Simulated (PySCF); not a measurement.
# Ra⁴⁸⁺: dipole response in even-tempered 18s14p8d4f3g

Aim: the static polarisability and the C₆ coefficient of Ra⁴⁸⁺, method by method.

The numbers are computed with PySCF 2.14.0 (unrestricted determinants in a Gaussian basis, no spin-orbit coupling in the energies), except any that are marked as measured or tabulated.

## 1. What is computed

* Element: radium (Z = 88)
* Basis: an even-tempered Gaussian basis (18 s from 6.1 bohr⁻², ratio 2.5; 14 p from 8 bohr⁻², ratio 2.5; 8 d from 8 bohr⁻², ratio 2.5; 4 f from 34 bohr⁻², ratio 2.7; 3 g from 51 bohr⁻², ratio 2.7)
* Hamiltonian: scalar relativity by spin-free X2C-1e
* State 1: Ra⁴⁸⁺: [Kr] 4d4, high-spin 5D determinant
* Methods: PBE0

Outer shells as boxes (Hund's rule):

Ra48+ [Kr] 4d4
```
[Kr] core
4d [↑ ][↑ ][↑ ][↑ ][  ]
```

The runs were made by one driver on top of PySCF. The scripts below give each run's settings (the driver also hands on starting orbitals that pick excited configurations), and the logs come from the driver's own runs. The driver starts from symmetry-adapted Hartree-Fock orbitals, holds the occupation by maximum overlap and uses a logarithmic radial grid for functionals, so a plain start would take other cycles.

The integrals over 155 functions and the set-up took 2.2 s of CPU time.

## 2. Ra⁴⁸⁺, at PBE0

#### PBE0

The input, input.py:

```python
from pyscf import gto, scf, dft, mp, cc
mol = gto.M(atom="Ra 0 0 0", charge=48, spin=4, symmetry="D2h",
            basis=gto.etbs([(0, 18, 6.1, 2.5), (1, 14, 8, 2.5), (2, 8, 8, 2.5), (3, 4, 34, 2.7), (4, 3, 51, 2.7)]),
            nucmod="G")
mf = dft.UKS(mol, xc="PBE0").sfx2c1e()
mf.irrep_nelec = {'Ag': (7, 6), 'B1g': (2, 1), 'B2g': (2, 1), 'B3g': (2, 1), 'B1u': (3, 3), 'B2u': (3, 3), 'B3u': (3, 3)}
mf.kernel()
```

The log of the run:

```text
damping factor = 0
level_shift factor = 0
DIIS = <class 'pyscf.scf.diis.CDIIS'>
diis_start_cycle = 1
diis_space = 10
diis_damp = 0
SCF conv_tol = 1e-09
SCF conv_tol_grad = None
number electrons alpha = 22  beta = 18
XC functionals = PBE0
    C. Adamo and V. Barone.,  J. Chem. Phys. 110, 6158 (1999)
    M. Ernzerhof and G. E. Scuseria.,  J. Chem. Phys. 110, 5029 (1999)
cycle= 1 E= -23368.9314500521  delta_E= -0.022  |g|= 0.0418  |ddm|= 0.0421
cycle= 2 E= -23368.9314590214  delta_E= -8.97e-06  |g|= 0.00234  |ddm|= 0.00235
cycle= 3 E= -23368.9314590614  delta_E= -4e-08  |g|= 0.00033  |ddm|= 0.000152
cycle= 4 E= -23368.931459062  delta_E= -6.08e-10  |g|= 1.39e-05  |ddm|= 1.46e-05
converged SCF energy = -23368.931459062  <S^2> = 6.0000534  2S+1 = 5.0000214
```

It used 2.9 min of CPU time after the integrals (shared host).

Orbital energies by shell (radii are means over both spins):

| shell | electrons | mean orbital energy (eV) | spread (eV) | rms radius (bohr) |
| --- | --- | --- | --- | --- |
| 1s α | 1 | -106300.8 | 0 | 0.0163 |
| 1s β | 1 | -106300.6 | 0 | 0.0163 |
| 2s α | 1 | -21528.6 | 0 | 0.0661 |
| 2s β | 1 | -21521.4 | 0 | 0.0661 |
| 2p α | 3 | -18631.0 | 1.133 | 0.0617 |
| 2p β | 3 | -18624.3 | 2.955 | 0.0617 |
| 3s α | 1 | -7088.7 | 0 | 0.167 |
| 3s β | 1 | -7085.3 | 0 | 0.167 |
| 3p α | 3 | -6263.1 | 3.603 | 0.170 |
| 3p β | 3 | -6259.2 | 4.610 | 0.170 |
| 3d α | 5 | -5466.4 | 3.434 | 0.155 |
| 3d β | 5 | -5459.8 | 5.456 | 0.155 |
| 4s α | 1 | -3237.2 | 0 | 0.337 |
| 4s β | 1 | -3219.1 | 0 | 0.337 |
| 4p α | 3 | -2930.9 | 1.266 | 0.355 |
| 4p β | 3 | -2911.8 | 6.192 | 0.355 |
| 4d α | 4 | -2617.6 | 4.439 | 0.353 |

⟨S²⟩ = 6.000, ⟨L²⟩ = 6.00.

The driver then solved the coupled dipole response at imaginary frequencies: mean α = 0.01657 bohr³ (xx, yy, zz: 0.01723, 0.01723, 0.01524), C₆ = 0.003718 au for a like pair.

Spin-orbit coupling is strong in this species (close to jj coupling), so the high-spin LS determinant is a model state, not a physical level.

Radial density 4πr²ρ of Ra⁴⁸⁺ at PBE0, without picture-change correction:

| r (bohr) | density | spin density |
| --- | --- | --- |
| 0.000362 | 8.81 | 0.000 |
| 0.000608 | 16.7 | 0.000 |
| 0.00102 | 30.3 | -0.001 |
| 0.00172 | 52.6 | -0.001 |
| 0.00290 | 84.2 | -0.001 |
| 0.00487 | 118 | -0.002 |
| 0.00819 | 133 | -0.001 |
| 0.0138 | 117 | 0.010 |
| 0.0232 | 118 | 0.135 |
| 0.0390 | 167 | 1.105 |
| 0.0656 | 139 | 4.782 |
| 0.110 | 150 | 5.621 |
| 0.186 | 89.2 | 0.639 |
| 0.312 | 56.6 | 16.332 |
| 0.525 | 8.70 | 2.957 |
| 0.883 | 0.0248 | 0.012 |

## 3. The response side by side

Ra⁴⁸⁺, in atomic units:

| method | mean α | C₆ (like pair) | S(−4) |
| --- | --- | --- | --- |
| PBE0 | 0.01657 | 0.003718 | 7.991e-05 |

α(iu) at PBE0:

| u (hartree) | α(iu) (bohr³) |
| --- | --- |
| 0 | 0.01657 |
| 2.00 | 0.01626 |
| 4.00 | 0.01540 |
| 8.00 | 0.01289 |
| 12.0 | 0.01040 |
| 16.0 | 0.008435 |
| 20.0 | 0.006975 |
| 30.0 | 0.004750 |
| 40.0 | 0.003561 |
| 60.0 | 0.002348 |
| 100 | 0.001353 |

## 4. What came out

| quantity | value |
| --- | --- |
| α of Ra⁴⁸⁺ | 0.01657 (PBE0) bohr³ |

In words: A single London oscillator with the computed α and C₆ of Ra⁴⁸⁺ at PBE0 would have ω = 4 C₆ / (3 α²) = 18.1 hartree. All values hold for this basis alone; no basis-set limit was taken.
